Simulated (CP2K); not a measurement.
# C2H5AlBN (SMILES B[C]1=C[NH][AlH]1) at GFN1-xTB

What is the energy change on altering one bond length of C2H5AlBN at GFN1-xTB? 

The calculation is run with CP2K 2026.2.

4 further runs of the same task are left out: 2 that didn't finish, 2 set aside as unsound or not needed.

## 1. The structure to begin with

The species is C2H5AlBN (10 atoms), meant as a singlet with charge 0. SMILES: `B[C]1=C[NH][AlH]1`. The shape is that of a PBE0-D4/def2-TZVP optimisation.

Bond lengths: B1–C2 1.492 Å, C2–C3 1.391 Å, C3–N4 1.360 Å, C2–Al5 1.916 Å, N4–Al5 1.853 Å, B1–H6 1.207 Å, B1–H7 1.201 Å, C3–H8 1.094 Å, N4–H9 1.004 Å, Al5–H10 1.581 Å. Some angles: B1–C2–C3 124.0°, B1–C2–Al5 153.2°, C3–C2–Al5 82.9°, C2–C3–N4 115.0°, C3–N4–Al5 86.1°, C2–Al5–N4 76.0°, C2–B1–H6 119.4°, C2–B1–H7 122.5°, C2–C3–H8 124.7°, N4–C3–H8 120.3°.

## 2. The energy at GFN1-xTB

Input file mol.inp:

```
&GLOBAL
  PROJECT_NAME mol
  RUN_TYPE ENERGY
  PRINT_LEVEL MEDIUM
&END GLOBAL

&FORCE_EVAL
  METHOD QUICKSTEP
  &DFT
    CHARGE 0
    MULTIPLICITY 1
    # Quickstep
    &QS
      METHOD XTB
      EPS_DEFAULT 1.0E-10
      &XTB
        GFN_TYPE 1
        CHECK_ATOMIC_CHARGES F
      &END XTB
    &END QS
    &POISSON
      PERIODIC NONE
      POISSON_SOLVER ANALYTIC
    &END POISSON
    # self-consistent field
    &SCF
      SCF_GUESS ATOMIC
      EPS_SCF 1.0E-06
      MAX_SCF 100
      ADDED_MOS 8
      &DIAGONALIZATION
        ALGORITHM STANDARD
      &END DIAGONALIZATION
      &MIXING
        METHOD DIRECT_P_MIXING
        ALPHA 0.4
      &END MIXING
      &SMEAR ON
        METHOD FERMI_DIRAC
        ELECTRONIC_TEMPERATURE [K] 300
      &END SMEAR
    &END SCF
    &PRINT
      &MOMENTS
        PERIODIC F
        REFERENCE COM
        MAX_MOMENT 1
      &END MOMENTS
      &MO ON
        ENERGIES T
        OCCUPATION_NUMBERS T
        NDIGITS 6
        &EACH
          QS_SCF 0
        &END EACH
        ADD_LAST NUMERIC
      &END MO
      &HIRSHFELD OFF
      &END HIRSHFELD
    &END PRINT
  &END DFT
  # structure
  &SUBSYS
    &CELL
      ABC [angstrom] 21.6 18.4 20.7
      PERIODIC NONE
    &END CELL
    &COORD
      UNIT bohr
      B     -2.3678268     1.0898051    -2.6809545
      C     -0.2717426     0.4588255    -0.9048009
      C     -0.5952637    -0.8906279     1.3271547
      N      1.5512762    -1.2727305     2.6887023
      Al     3.1908026     0.5005885     0.1521230
      H     -4.4894224     0.4100706    -2.1952948
      H     -2.0337233     2.2589786    -4.5969478
      H     -2.4056214    -1.6236527     2.0063222
      H      1.4966631    -2.2287430     4.3269059
      H      6.0818946     1.2009210    -0.1175410
    &END COORD
    &TOPOLOGY
      &CENTER_COORDINATES
      &END CENTER_COORDINATES
    &END TOPOLOGY
  &END SUBSYS
&END FORCE_EVAL
```

Run with:

```
OMP_NUM_THREADS=1 cp2k.psmp -i mol.inp > mol.out 2>&1
```

Log:

```text
CP2K| version string:                                       CP2K version 2026.2
[...]
 GLOBAL| Method name                                                        CP2K
[...]
 GLOBAL| Run type                                                         ENERGY
[...]
                             - Atoms:                                         10
[...]
                             - Spherical basis functions:                     35
[...]
 Number of electrons:                                                         24
[...]
     1 P_Mix/Diag. 0.40E+00    0.0     0.68276181       -12.6473061448 -1.26E+01
[...]
    15 DIIS/Diag.  0.28E-06    0.0     0.00000045       -12.7250521147 -8.60E-12
  *** SCF run converged in    15 steps ***
[...]
  Fermi energy:                                                -0.30659188293983
[...]
 TB_DIPOLE| Moment [Debye]          1.48585374      -0.73341344       1.75490354
 TB_DIPOLE| Derivative [a.u.]       0.00000000       0.00000000       0.00000000
[...]
 ENERGY| Total FORCE_EVAL ( QS ) energy [hartree]            -12.725052114663864
[...]
```

Run time: 0.28 s. Hardware: 1 thread of Arm Neoverse V2, shared host.

## 3. The distorted shape at the same level

Input file job.inp:

```
&FORCE_EVAL
  METHOD QUICKSTEP
  &DFT
    &QS
      METHOD XTB
      EPS_DEFAULT 1.0E-10
      &XTB
        GFN_TYPE 1
        CHECK_ATOMIC_CHARGES F
      &END XTB
    &END QS
    &POISSON
      PERIODIC NONE
      POISSON_SOLVER ANALYTIC
    &END POISSON
    &SCF
      SCF_GUESS ATOMIC
      EPS_SCF 1.0E-06
      MAX_SCF 100
      ADDED_MOS 8
      &DIAGONALIZATION
        ALGORITHM STANDARD
      &END DIAGONALIZATION
      &MIXING
        METHOD DIRECT_P_MIXING
        ALPHA 0.4
      &END MIXING
      &SMEAR ON
        METHOD FERMI_DIRAC
        ELECTRONIC_TEMPERATURE [K] 300
      &END SMEAR
    &END SCF
    &PRINT
      &MOMENTS
        PERIODIC F
        REFERENCE COM
        MAX_MOMENT 1
      &END MOMENTS
      &MO ON
        ENERGIES T
        OCCUPATION_NUMBERS T
        NDIGITS 6
        &EACH
          QS_SCF 0
        &END EACH
        ADD_LAST NUMERIC
      &END MO
      &HIRSHFELD OFF
      &END HIRSHFELD
    &END PRINT
  &END DFT
  &SUBSYS
    &CELL
      ABC 21.6 18.9 21.5
      PERIODIC NONE
    &END CELL
    &COORD
      UNIT bohr
      B     -2.6351021     0.1544964    -1.1482089
      C     -0.5390179    -0.4764831     0.6279447
      C     -0.8625390    -1.8259365     2.8599002
      N      1.2840009    -2.2080392     4.2214479
      Al     2.9235273    -0.4347202     1.6848685
      H     -4.7566977    -0.5252380    -0.6625493
      H     -2.0337233     2.2589786    -4.5969478
      H     -2.6728967    -2.5589613     3.5390677
      H      1.2293878    -3.1640516     5.8596514
      H      5.8146193     0.2656123     1.4152046
    &END COORD
    &TOPOLOGY
      &CENTER_COORDINATES
      &END CENTER_COORDINATES
    &END TOPOLOGY
  &END SUBSYS
&END FORCE_EVAL
&GLOBAL
  PROJECT job
  RUN_TYPE ENERGY
  PRINT_LEVEL MEDIUM
&END GLOBAL
```

Run with:

```
OMP_NUM_THREADS=1 cp2k.psmp -i job.inp -o job.out
```

Log:

```text
CP2K| version string:                                       CP2K version 2026.2
[...]
 GLOBAL| Method name                                                        CP2K
[...]
 GLOBAL| Run type                                                         ENERGY
[...]
                             - Atoms:                                         10
[...]
                             - Spherical basis functions:                     35
[...]
 Number of electrons:                                                         24
[...]
     1 P_Mix/Diag. 0.40E+00    0.0     1.25007282       -12.5176757982 -1.25E+01
[...]
    23 DIIS/Diag.  0.48E-06    0.0     0.00000077       -12.6268721311 -5.74E-12
  *** SCF run converged in    23 steps ***
[...]
  Fermi energy:                                                -0.31918874635035
[...]
 TB_DIPOLE| Moment [Debye]          1.41302099      -1.59681465       3.22654115
 TB_DIPOLE| Derivative [a.u.]       0.00000000       0.00000000       0.00000000
[...]
 ENERGY| Total FORCE_EVAL ( QS ) energy [hartree]            -12.626872131084959
[...]
```

Run time: 0.28 s. Hardware: 1 thread of Arm Neoverse V2, shared host.

## 4. What came out

Level: GFN1-xTB.

```
                                                         quantity         value
                                        first shape: total energy  -12.72505 Eh
           first shape: dipole moment (from atomic charges alone)        2.41 D
                                         first shape: HOMO energy     -10.58 eV
                                         first shape: LUMO energy      -7.45 eV
                                       first shape: HOMO–LUMO gap       3.13 eV
                                   first shape: dispersion energy  -8.02 kJ/mol
                                    distorted shape: total energy  -12.62687 Eh
       distorted shape: dipole moment (from atomic charges alone)        3.87 D
                                     distorted shape: HOMO energy     -10.21 eV
                                     distorted shape: LUMO energy      -7.79 eV
                                   distorted shape: HOMO–LUMO gap       2.42 eV
                               distorted shape: dispersion energy  -8.75 kJ/mol
energy change with the B1–H7 bond stretched from 1.201 to 2.161 Å      2.672 eV
```

In words: With the B1–H7 bond stretched from 1.201 to 2.161 Å the energy rises by 2.67 eV (62 kcal/mol). The first shape isn't relaxed at this level, so the change isn't measured from a minimum. The dipole (first shape) comes from point charges on the atoms alone, without atomic dipoles, so it is partial. The dipole (distorted shape) comes from point charges on the atoms alone, without atomic dipoles, so it is partial.
